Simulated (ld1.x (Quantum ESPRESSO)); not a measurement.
**Samarium: generating and testing a TM potential**

Do these settings give a usable potential? It is generated, then checked for transferability, scattering, ghosts and hardness.

Method: ld1.x (Quantum ESPRESSO) 7.5, PBE, scalar-relativistic.

## 1. Starting point

Typed settings, in words:

```json
{
 "element": "samarium (Sm, Z = 62)",
 "type": "norm-conserving Troullier–Martins (Kleinman–Bylander form)",
 "frozen core": "[Xe]",
 "valence charge": "8",
 "reference configuration": "4f5.5 5d0.5 6s2 6p0",
 "partial waves": "6s (bound): rc 2.65 bohr; 6p (bound, empty): rc 4.20 bohr; 5d (bound): rc 2.15 bohr; 4f (bound): rc 1.35 bohr",
 "local potential": "the f channel",
 "core correction": "a·sin(br)/r model core, default radius (core density twice the valence density)"
}
```

## 2. Generation

Input file Sm.in:

```
 &input
   title='Sm', zed=62., rel=1, dft='PBE', iswitch=3,
   config='[Xe] 4f5.5 5d0.5 6s2 6p0',
   nld=4, rlderiv=4.55, eminld=-2.0, emaxld=5.0, deld=0.02
 /
 &inputp
   pseudotype=2, tm=.true., lloc=3,
   nlcc=.true.,
   file_pseudopw='Sm.UPF', file_wfcaegen='ae.wfc', file_wfcncgen='nc.wfc', file_beta='beta', file_chi='chi'
 /
4
6S  1  0   2.00   0.00  2.65  2.65  0.0
6P  2  1   0.00   0.00  4.20  4.20  0.0
5D  3  2   0.50   0.00  2.15  2.15  0.0
4F  4  3   5.50   0.00  1.35  1.35  0.0
 &test
   configts(1)='4f5.5 5d0.5 6s2 6p0'
 /
```

Command:

```bash
$ ld1.x < Sm.in > Sm.out
```

The output, Sm.out (without the banner and most projector matrices):

```text
     Program LD1 v.7.5
     --------------------------- All-electron run ----------------------------

     Sm
     scalar relativistic calculation

     atomic number is 62.00
     dft =PBE   lsd =0 sic =0 latt =0  beta=0.20 tr2=1.0E-14
     Exchange-correlation= PBE
                           (   1   4   3   4   0   0   0)
     mesh =1259 r(mesh) =  99.27220 a.u. xmin = -7.00 dx = 0.01250
     1 Ry =  13.60569312 eV, c = 137.03599908

     n l     nl                  e(Ry)          e(Ha)          e(eV)
     1 0     1S 1( 2.00)     -3431.1493     -1715.5746    -46683.1643
     2 0     2S 1( 2.00)      -560.8771      -280.4385     -7631.1217
     2 1     2P 1( 6.00)      -500.3130      -250.1565     -6807.1054
     3 0     3S 1( 2.00)      -123.0956       -61.5478     -1674.8011
     3 1     3P 1( 6.00)      -104.1662       -52.0831     -1417.2535
     4 0     4S 1( 2.00)       -24.6553       -12.3276      -335.4522
     4 1     4P 1( 6.00)       -18.4309        -9.2155      -250.7658
     3 2     3D 1(10.00)       -78.5512       -39.2756     -1068.7430
     5 0     5S 1( 2.00)        -3.3062        -1.6531       -44.9827
     5 1     5P 1( 6.00)        -1.8094        -0.9047       -24.6185
     4 2     4D 1(10.00)        -9.6997        -4.8498      -131.9707
     4 3     4F 1( 5.50)        -0.3736        -0.1868        -5.0826
     5 2     5D 1( 0.50)        -0.1628        -0.0814        -2.2149
     6 0     6S 1( 2.00)        -0.2802        -0.1401        -3.8123
     6 1     6P 1( 0.00)        -0.0947        -0.0473        -1.2885

     final scf error:  5.5E-16 reached in  30 iterations

     Etot =  -20854.365339 Ry,  -10427.182669 Ha, -283738.095076 eV

     Ekin =   22293.848194 Ry,   11146.924097 Ha,  303323.257057 eV
     Encl =  -50756.937732 Ry,  -25378.468866 Ha, -690583.318641 eV
     Eh   =    8078.902704 Ry,    4039.451352 Ha,  109919.070957 eV
     Exc  =    -470.178505 Ry,    -235.089252 Ha,   -6397.104450 eV

     normalization and overlap integrals

     s(1S/1S) =  1.000000  <r> =   0.0227  <r2> =    0.0007  r(max) =   0.0144
     s(2S/2S) =  1.000000  <r> =   0.0970  <r2> =    0.0111  r(max) =   0.0819
     s(2P/2P) =  1.000000  <r> =   0.0855  <r2> =    0.0089  r(max) =   0.0662
     s(3S/3S) =  1.000000  <r> =   0.2549  <r2> =    0.0742  r(max) =   0.2341
     s(3P/3P) =  1.000000  <r> =   0.2533  <r2> =    0.0744  r(max) =   0.2283
     s(4S/4S) =  1.000000  <r> =   0.5788  <r2> =    0.3780  r(max) =   0.5408
     s(4P/4P) =  1.000000  <r> =   0.6126  <r2> =    0.4268  r(max) =   0.5615
     s(3D/3D) =  1.000000  <r> =   0.2310  <r2> =    0.0627  r(max) =   0.1869
     s(5S/5S) =  1.000000  <r> =   1.3990  <r2> =    2.2017  r(max) =   1.2497
     s(5P/5P) =  1.000000  <r> =   1.6401  <r2> =    3.0585  r(max) =   1.4160
     s(4D/4D) =  1.000000  <r> =   0.6692  <r2> =    0.5196  r(max) =   0.5903
     s(4F/4F) =  1.000000  <r> =   0.9653  <r2> =    1.2624  r(max) =   0.6129
     s(5D/5D) =  1.000000  <r> =   3.0671  <r2> =   11.7132  r(max) =   2.0862
     s(6S/6S) =  1.000000  <r> =   4.2017  <r2> =   20.0569  r(max) =   3.5711
     s(6P/6P) =  1.000000  <r> =   5.8749  <r2> =   39.7605  r(max) =   4.8204

     ------------------------ End of All-electron run ------------------------

     --------------------- Generating NC pseudopotential ---------------------

      Generating local pot.: lloc=3, matching radius rcloc =   1.3500

      Computing core charge for nlcc:

       r > 2.45 : true rho core
       r < 2.45 : rho core = a sin(br)/r    a=   1.36  b=   1.11

      Integrated core pseudo-charge :   3.79

      Wfc   6S  rcut= 2.646  Using Troullier-Martins method

      Wfc   6P  rcut= 4.149  Using Troullier-Martins method

      Wfc   5D  rcut= 2.166  Using Troullier-Martins method

     ------------------- End of pseudopotential generation -------------------

     [... the all-electron block is printed once more ...]


     Computing logarithmic derivative in   4.55687
     Computing logarithmic derivative in   4.55687
     Computing the partial wave expansion
     R is outside the sphere for l=    0 j= 0.00
     R is outside the sphere for l=    1 j= 0.00
     R is outside the sphere for l=    2 j= 0.00
       no projector for channel:   3

     ---------------------- Testing the pseudopotential ----------------------

     Sm
     scalar relativistic calculation

     atomic number is 62.00   valence charge is  8.00
     dft =PBE   lsd =0 sic =0 latt =0  beta=0.20 tr2=1.0E-14
     mesh =1259 r(mesh) =  99.27220 xmin = -7.00 dx = 0.01250

     n l     nl             e AE (Ry)        e PS (Ry)    De AE-PS (Ry)
     4 3     4F   1( 5.50)       -0.37356       -0.37355       -0.00001
     3 2     5D   1( 0.50)       -0.16279       -0.16279       -0.00000
     1 0     6S   1( 2.00)       -0.28020       -0.28020       -0.00000
     2 1     6P   1( 0.00)       -0.09470       -0.09470       -0.00000

     eps = 7.0E-15  iter = 34

     Etot =  -20854.365339 Ry,  -10427.182669 Ha, -283738.095076 eV
     Etotps =   -41.139544 Ry,     -20.569772 Ha,    -559.732015 eV

     Ekin =     139.685531 Ry,      69.842766 Ha,    1900.518472 eV
     Encl =    -208.178806 Ry,    -104.089403 Ha,   -2832.416950 eV
     Ehrt =      37.918252 Ry,      18.959126 Ha,     515.904100 eV
     Ecxc =     -11.938217 Ry,      -5.969108 Ha,    -162.427714 eV
     (Ecc =      -2.429480 Ry,      -1.214740 Ha,     -33.054763 eV)
     Epseu=       1.373695 Ry,       0.686848 Ha,      18.690077 eV

     ---------------------- End of pseudopotential test ----------------------
```

Wall time 1.8 s (1 thread of Neoverse-V2, shared host). (Generation and the later configuration tests together.)

All-electron and pseudo partial waves u(r) = r·R(r), from the program's wave files:

```csv
r (bohr),4f AE,4f PS
0.210,0.3584,0.0765
0.420,0.8975,0.6461
0.630,1.0255,1.1488
0.840,0.9340,1.0441
1.050,0.7890,0.8061
1.260,0.6499,0.6500
1.470,0.5304,0.5304
1.680,0.4316,0.4316
1.890,0.3515,0.3515
2.100,0.2871,0.2871
2.310,0.2355,0.2355
2.520,0.1941,0.1941
2.730,0.1609,0.1609
2.940,0.1342,0.1342
3.150,0.1125,0.1125
3.360,0.0948,0.0948
3.570,0.0802,0.0802
3.780,0.0682,0.0682
3.990,0.0582,0.0582
4.200,0.0497,0.0497
4.410,0.0426,0.0426
4.620,0.0365,0.0365
4.830,0.0314,0.0314
5.040,0.0270,0.0270
5.250,0.0232,0.0232
5.460,0.0200,0.0200
```

(Part 1 of 2 ends here.)
